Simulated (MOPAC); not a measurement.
**PM6-D3H4 (COSMO ε = 5, solvent radius 1.3 angstrom, surface segments 42) run of C2H3F2Ga (SMILES C=[CH][Ga]([F])[F])**

What is the vertical electron affinity of C2H3F2Ga at PM6-D3H4 (COSMO ε = 5, solvent radius 1.3 angstrom, surface segments 42)? 

The calculation is run with MOPAC 23.2.5.

6 further runs of the same task are left out: 2 that didn't finish, 4 set aside as unsound or not needed.

### Step 1. The molecule

C2H3F2Ga has 8 atoms, charge 0, and is taken as a singlet. As SMILES, `C=[CH][Ga]([F])[F]`. The shape comes from GFN2-xTB, which is rough for such elements, and wasn't checked as a minimum.

Bond lengths: C1–C2 1.317 Å, C2–Ga3 2.021 Å, Ga3–F4 1.756 Å, Ga3–F5 1.758 Å, C1–H6 1.081 Å, C1–H7 1.082 Å, C2–H8 1.081 Å. Angles: C1–C2–Ga3 119.8°, C2–Ga3–F4 124.6°, C2–Ga3–F5 120.4°, F4–Ga3–F5 115.0°, C1–C2–H8 124.4°, Ga3–C2–H8 115.8°, C2–C1–H6 122.0°, C2–C1–H7 121.6°, H6–C1–H7 116.5°.

### Step 2. A single-point energy at PM6-D3H4 (COSMO ε = 5, solvent radius 1.3 angstrom, surface segments 42)

File run.py:

```python
from ase.calculators.mopac import MOPAC
from ase import Atoms

mol = Atoms(
    ['C', 'C', 'Ga', 'F', 'F', 'H', 'H', 'H'],
    positions=[
        [0.337960, -0.365240, 1.366580],
        [-0.123630, -0.723940, 0.186680],
        [-0.249010, 0.638360, -1.300260],
        [-0.841390, 0.297430, -2.917690],
        [0.255100, 2.300800, -1.028310],
        [0.659180, 0.646690, 1.572030],
        [0.416960, -1.071200, 2.182160],
        [-0.455180, -1.722900, -0.061200],
    ],
)
calc = MOPAC(label="job", method="PM6-D3H4", task="1SCF GRADIENTS BONDS NSPA=42 RSOLV=1.3 PRECISE EPS=5 AUX(PRECISION=9) THREADS=1", charge=0, relscf=1)
mol.calc = calc
epot = mol.get_potential_energy()
print("E =", round(epot, 6), "eV")
print("forces (eV/A):")
for sym, f in zip(mol.get_chemical_symbols(), mol.get_forces()):
    print(f"{sym:2s} {f[0]:10.5f} {f[1]:10.5f} {f[2]:10.5f}")
print("dipole (e A):", mol.get_dipole_moment().round(4))
homo, lumo = calc.get_homo_lumo_levels()
print(f"HOMO {homo:.3f} eV, LUMO {lumo:.3f} eV, gap {lumo - homo:.3f} eV")
```

Run with:

```sh
$ export ASE_MOPAC_COMMAND="mopac PREFIX.mop > /dev/null 2>&1"
$ python run.py
```

Log:

```text
E = -5.042179 eV
forces (eV/A):
C     1.03430    1.24738    2.26097
C    -1.29393    0.33089   -4.34368
Ga    0.15309   -1.53904    1.69559
F     0.09713    0.21098    0.16810
F    -0.11425   -0.17176   -0.24207
H     0.21515    0.33529    0.42683
H     0.04824   -0.24111    0.35112
H    -0.13973   -0.17263   -0.31687
dipole (e A): [ 0.0831 -0.6129  0.7576]
HOMO -11.552 eV, LUMO -1.081 eV, gap 10.471 eV
```

The calculator wrote job.mop:

```
PM6-D3H4 1SCF GRADIENTS BONDS NSPA=42 RSOLV=1.3 PRECISE EPS=5 AUX(PRECISION=9) THREADS=1 DISP RELSCF=1 
Title: ASE calculation

 C  0.33796 1 -0.36524 1 1.36658 1
 C  -0.12363 1 -0.72394 1 0.18668 1
 Ga -0.24901 1 0.63836 1 -1.30026 1
 F  -0.84139 1 0.29743 1 -2.91769 1
 F  0.2551 1 2.3008 1 -1.02831 1
 H  0.65918 1 0.64669 1 1.57203 1
 H  0.41696 1 -1.0712 1 2.18216 1
 H  -0.45518 1 -1.7229 1 -0.0612 1
```

Run time: 0.24 s. Hardware: 1 thread of Arm Neoverse N1, shared host.

### Step 3. The doublet anion, same level

File mol.xyz:

```xyz
8

C      0.337960    -0.365240     1.366580
C     -0.123630    -0.723940     0.186680
Ga    -0.249010     0.638360    -1.300260
F     -0.841390     0.297430    -2.917690
F      0.255100     2.300800    -1.028310
H      0.659180     0.646690     1.572030
H      0.416960    -1.071200     2.182160
H     -0.455180    -1.722900    -0.061200
```

File run.py:

```python
from ase.calculators.mopac import MOPAC
from ase.io import read

atoms = read("mol.xyz")
calc = MOPAC(label="job", method="PM6-D3H4", task="1SCF GRADIENTS NSPA=42 BONDS PRECISE RSOLV=1.3 EPS=5 AUX(PRECISION=6) THREADS=1 UHF DOUBLET", charge=-1, relscf=1)
atoms.calc = calc
epot = atoms.get_potential_energy()
print("energy / eV: %.6f" % epot)
print("dipole (e A):", atoms.get_dipole_moment().round(4))
```

Run with:

```sh
$ export ASE_MOPAC_COMMAND="mopac PREFIX.mop > /dev/null 2>&1"
$ python run.py
```

Log:

```text
energy / eV: -8.362211
dipole (e A): [ 0.0856 -0.6138  0.761 ]
```

The calculator wrote job.mop:

```
PM6-D3H4 1SCF GRADIENTS NSPA=42 BONDS PRECISE RSOLV=1.3 EPS=5 AUX(PRECISION=6) THREADS=1 UHF DOUBLET DISP RELSCF=1 CHARGE=-1 
Title: ASE calculation

 C  0.33796 1 -0.36524 1 1.36658 1
 C  -0.12363 1 -0.72394 1 0.18668 1
 Ga -0.24901 1 0.63836 1 -1.30026 1
 F  -0.84139 1 0.29743 1 -2.91769 1
 F  0.2551 1 2.3008 1 -1.02831 1
 H  0.65918 1 0.64669 1 1.57203 1
 H  0.41696 1 -1.0712 1 2.18216 1
 H  -0.45518 1 -1.7229 1 -0.0612 1
```

Run time: 0.93 s. Hardware: 1 thread of Arm Neoverse N1, shared host.

### Step 4. Summary of results

At PM6-D3H4 (COSMO ε = 5, solvent radius 1.3 angstrom, surface segments 42):

```
                                                   quantity            value
                             singlet C2H3F2Ga: total energy     -47.36316 Eh
                            singlet C2H3F2Ga: dipole moment           4.70 D
                              singlet C2H3F2Ga: HOMO energy        -11.55 eV
                              singlet C2H3F2Ga: LUMO energy         -1.08 eV
                            singlet C2H3F2Ga: HOMO–LUMO gap         10.47 eV
                        singlet C2H3F2Ga: dispersion energy     -2.29 kJ/mol
singlet C2H3F2Ga: heat of formation at this unrelaxed shape  -116.3 kcal/mol
                 singlet C2H3F2Ga: largest force on an atom       4.544 eV/Å
                                doublet anion: total energy     -47.48517 Eh
                  doublet anion: HOMO energy (over α and β)         -5.55 eV
                           doublet anion: dispersion energy     -2.29 kJ/mol
   doublet anion: heat of formation at this unrelaxed shape  -192.8 kcal/mol
                                        doublet anion: ⟨S²⟩            0.771
                    doublet anion: largest force on an atom       3.663 eV/Å
          vertical electron affinity (to the doublet anion)         3.320 eV
```

In words: At fixed nuclei the extra electron is bound by 3.32 eV (320 kJ/mol). The largest force (singlet C2H3F2Ga) is 4.54 eV/Å: the shape isn't a stationary point for this species at this level. A minimal valence basis can't be trusted even for the sign of an electron affinity.
